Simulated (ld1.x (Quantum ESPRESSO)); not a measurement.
# An RRKJ potential for Eu, from input to tests

Do these settings give a usable potential? It is generated, then checked for transferability, scattering, ghosts and hardness.

Program: ld1.x (Quantum ESPRESSO) 7.5. Reference atom: PBEsol, scalar-relativistic, spherical and spin-unpolarised. All values are calculated.

## 1. The atom and the settings

Typed settings, in words:

* element: europium (Eu, Z = 63)
* type: norm-conserving RRKJ (Kleinman–Bylander form)
* frozen core: [Kr] 4d10
* valence charge: 17
* reference configuration: 4f7 5s2 5p6 5d0 6s1.5 6p0 (charge +0.5)
* partial waves: 5s (bound): rc 1.95 bohr; 5p (bound): rc 2.50 bohr; 5d (bound, empty): rc 2.50 bohr; 4f (bound): rc 1.50 bohr
* occupied shells without a wave: 6s
* local potential: all-electron potential smoothed inside 2.40 bohr (lloc = -2)
* core correction: not asked for

An earlier all-electron run gives the scale for the radii.

All-electron outer shells of the reference configuration (PBEsol, scalar-relativistic, ld1.x):

```json
{"shell": "4p", "level (eV)": "-260.97", "outermost node (bohr)": "0.30", "outermost maximum (bohr)": "0.55"}
{"shell": "4d", "level (eV)": "-137.66", "outermost node (bohr)": "0.27", "outermost maximum (bohr)": "0.57"}
{"shell": "5s", "level (eV)": "-47.68", "outermost node (bohr)": "0.67", "outermost maximum (bohr)": "1.23"}
{"shell": "5p", "level (eV)": "-26.77", "outermost node (bohr)": "0.72", "outermost maximum (bohr)": "1.41"}
{"shell": "6s", "level (eV)": "-6.02", "outermost node (bohr)": "1.66", "outermost maximum (bohr)": "3.51"}
{"shell": "4f", "level (eV)": "-5.71", "outermost node (bohr)": "–", "outermost maximum (bohr)": "0.60"}
{"shell": "5d", "level (eV)": "-4.23", "outermost node (bohr)": "0.82", "outermost maximum (bohr)": "2.11"}
{"shell": "6p", "level (eV)": "-3.17", "outermost node (bohr)": "2.00", "outermost maximum (bohr)": "4.57"}
```

## 2. Generating the potential

Eu.in

```
 &input
   title='Eu', zed=63., rel=1, dft='PBESOL', iswitch=3,
   config='[Xe] 4f7 5d0 6s1.5 6p0',
   nld=4, rlderiv=2.70, eminld=-6.0, emaxld=5.0, deld=0.02
 /
 &inputp
   pseudotype=2, tm=.false., lloc=-2, rcloc=2.40,
   nlcc=.false.,
   file_pseudopw='Eu.UPF', file_wfcaegen='ae.wfc', file_wfcncgen='nc.wfc', file_beta='beta', file_chi='chi'
 /
4
5S  1  0   2.00   0.00  1.95  1.95  0.0
5P  2  1   6.00   0.00  2.50  2.50  0.0
5D  3  2   0.00   0.00  2.50  2.50  0.0
4F  4  3   7.00   0.00  1.50  1.50  0.0
 &test
   configts(1)='4f7 5s2 5p6 5d0 6s1.5 6p0'
 /
```

Launch:

```sh
$ ld1.x < Eu.in > Eu.out
```

The output, Eu.out (without the banner and most projector matrices):

```text
     Program LD1 v.7.5
     --------------------------- All-electron run ----------------------------

     Eu
     scalar relativistic calculation

     atomic number is 63.00
     dft =PBESOL   lsd =0 sic =0 latt =0  beta=0.20 tr2=1.0E-14
     Exchange-correlation= PBESOL
                           (   1   4  10   8   0   0   0)
     mesh =1261 r(mesh) = 100.16965 a.u. xmin = -7.00 dx = 0.01250
     1 Ry =  13.60569312 eV, c = 137.03599908

     n l     nl                  e(Ry)          e(Ha)          e(eV)
     1 0     1S 1( 2.00)     -3553.9488     -1776.9744    -48353.9364
     2 0     2S 1( 2.00)      -583.8064      -291.9032     -7943.0911
     2 1     2P 1( 6.00)      -520.2209      -260.1104     -7077.9659
     3 0     3S 1( 2.00)      -128.6204       -64.3102     -1749.9693
     3 1     3P 1( 6.00)      -108.8357       -54.4178     -1480.7848
     4 0     4S 1( 2.00)       -25.6891       -12.8446      -349.5185
     4 1     4P 1( 6.00)       -19.1809        -9.5905      -260.9695
     3 2     3D 1(10.00)       -82.3787       -41.1893     -1120.8187
     5 0     5S 1( 2.00)        -3.5047        -1.7523       -47.6834
     5 1     5P 1( 6.00)        -1.9678        -0.9839       -26.7730
     4 2     4D 1(10.00)       -10.1179        -5.0589      -137.6606
     4 3     4F 1( 7.00)        -0.4197        -0.2099        -5.7105
     5 2     5D 1( 0.00)        -0.3112        -0.1556        -4.2341
     6 0     6S 1( 1.50)        -0.4422        -0.2211        -6.0164
     6 1     6P 1( 0.00)        -0.2330        -0.1165        -3.1698

     final scf error:  8.8E-15 reached in  28 iterations

     Etot =  -21680.433479 Ry,  -10840.216739 Ha, -294977.324687 eV

     Ekin =   23227.127358 Ry,   11613.563679 Ha,  316021.166967 eV
     Encl =  -52841.304070 Ry,  -26420.652035 Ha, -718942.567399 eV
     Eh   =    8410.052154 Ry,    4205.026077 Ha,  114424.588749 eV
     Exc  =    -476.308920 Ry,    -238.154460 Ha,   -6480.513004 eV

     normalization and overlap integrals

     s(1S/1S) =  1.000000  <r> =   0.0223  <r2> =    0.0007  r(max) =   0.0142
     s(2S/2S) =  1.000000  <r> =   0.0951  <r2> =    0.0107  r(max) =   0.0806
     s(2P/2P) =  1.000000  <r> =   0.0839  <r2> =    0.0086  r(max) =   0.0652
     s(3S/3S) =  1.000000  <r> =   0.2497  <r2> =    0.0712  r(max) =   0.2304
     s(3P/3P) =  1.000000  <r> =   0.2481  <r2> =    0.0713  r(max) =   0.2247
     s(4S/4S) =  1.000000  <r> =   0.5662  <r2> =    0.3618  r(max) =   0.5256
     s(4P/4P) =  1.000000  <r> =   0.5996  <r2> =    0.4090  r(max) =   0.5526
     s(3D/3D) =  1.000000  <r> =   0.2260  <r2> =    0.0600  r(max) =   0.1839
     s(5S/5S) =  1.000000  <r> =   1.3803  <r2> =    2.1455  r(max) =   1.2298
     s(5P/5P) =  1.000000  <r> =   1.6284  <r2> =    3.0193  r(max) =   1.4111
     s(4D/4D) =  1.000000  <r> =   0.6544  <r2> =    0.4971  r(max) =   0.5737
     s(4F/4F) =  1.000000  <r> =   0.9724  <r2> =    1.3186  r(max) =   0.5956
     s(5D/5D) =  1.000000  <r> =   3.0215  <r2> =   11.1778  r(max) =   2.1051
     s(6S/6S) =  1.000000  <r> =   4.0285  <r2> =   18.3133  r(max) =   3.5144
     s(6P/6P) =  1.000000  <r> =   5.3159  <r2> =   32.0204  r(max) =   4.5693

     ------------------------ End of All-electron run ------------------------

     --------------------- Generating NC pseudopotential ---------------------

      Generating local potential from pseudized AE potential:
      Matching radius rcloc =   2.4000
      Enforcing V''(0)=0 (lloc=-2)

      Local pseudo, rcloc= 2.415 Estimated cut-off energy=     5.51 Ry

      Wfc   5S  rcut= 1.929  Estimated cut-off energy=       35.63 Ry
      This function has    0 nodes for 0 < r <    1.929

      Wfc   5P  rcut= 2.477  Estimated cut-off energy=       29.94 Ry
      This function has    0 nodes for 0 < r <    2.477

      Wfc   5D  rcut= 2.477  Estimated cut-off energy=       37.66 Ry
      This function has    0 nodes for 0 < r <    2.477

      Wfc   4F  rcut= 1.502  Estimated cut-off energy=      131.72 Ry
      This function has    0 nodes for 0 < r <    1.502

     ------------------- End of pseudopotential generation -------------------

     [... the all-electron block is printed once more ...]


     Computing logarithmic derivative in   2.68622
     Message from routine compute phi:
     negative determinant

      ld=  -0.190398 f2ae  0.094555 faenor  0.592166
     Message from routine run_pseudo:
     Warning: convergence not achieved
     Computing logarithmic derivative in   2.68622
     Computing the partial wave expansion
     R is outside the sphere for l=    0 j= 0.00
     R is outside the sphere for l=    1 j= 0.00
     R is outside the sphere for l=    2 j= 0.00
     R is outside the sphere for l=    3 j= 0.00

     ---------------------- Testing the pseudopotential ----------------------

     Eu
     scalar relativistic calculation

     atomic number is 63.00   valence charge is 17.00
     dft =PBESOL   lsd =0 sic =0 latt =0  beta=0.20 tr2=1.0E-14
     mesh =1261 r(mesh) = 100.16965 xmin = -7.00 dx = 0.01250

     n l     nl             e AE (Ry)        e PS (Ry)    De AE-PS (Ry)
     4 3     4F   1( 7.00)       -0.41971       -0.41971        0.00000
     1 0     5S   1( 2.00)       -3.50467       -3.50467       -0.00000
     2 1     5P   1( 6.00)       -1.96778       -1.96778       -0.00000
     3 2     5D   1( 0.00)       -0.31120       -0.31120       -0.00000
     2 0     6S   1( 1.50)       -0.44219       -0.46038        0.01818  !
     3 1     6P   1( 0.00)       -0.23297       -0.23295       -0.00003

     eps = 2.0E-13  iter =201

     Etot =  -21680.433479 Ry,  -10840.216739 Ha, -294977.324687 eV
     Etotps =  -184.355004 Ry,     -92.177502 Ha,   -2508.277616 eV

     Ekin =     155.608940 Ry,      77.804470 Ha,    2117.167480 eV
     Encl =    -362.171447 Ry,    -181.085724 Ha,   -4927.593571 eV
     Ehrt =     168.129985 Ry,      84.064993 Ha,    2287.524984 eV
     Ecxc =     -20.214320 Ry,     -10.107160 Ha,    -275.029831 eV
     Epseu=    -125.708162 Ry,     -62.854081 Ha,   -1710.346679 eV

     ---------------------- End of pseudopotential test ----------------------
```

Wall time 5.3 s (1 thread, shared host). This counts the later configuration tests of the new file too.

All-electron and pseudo partial waves u(r) = r·R(r), from the program's wave files:

```
r (bohr)   4f AE   4f PS
   0.125  0.1208  0.0041
   0.250  0.5095  0.0578
   0.375  0.8401  0.2368
   0.500  0.9987  0.5548
   0.625  1.0235  0.9156
   0.750  0.9758  1.1666
   0.875  0.8969  1.2096
   1.000  0.8092  1.0683
   1.125  0.7233  0.8566
   1.250  0.6437  0.6817
   1.375  0.5718  0.5752
   1.500  0.5077  0.5078
   1.625  0.4512  0.4512
   1.750  0.4014  0.4014
   1.875  0.3576  0.3576
   2.000  0.3192  0.3192
   2.125  0.2855  0.2855
   2.250  0.2558  0.2558
   2.375  0.2297  0.2297
   2.500  0.2067  0.2067
   2.625  0.1864  0.1864
   2.750  0.1685  0.1685
   2.875  0.1526  0.1526
   3.000  0.1385  0.1385
   3.125  0.1259  0.1259
   3.250  0.1147  0.1147
```

(Part 1 of 2 ends here.)
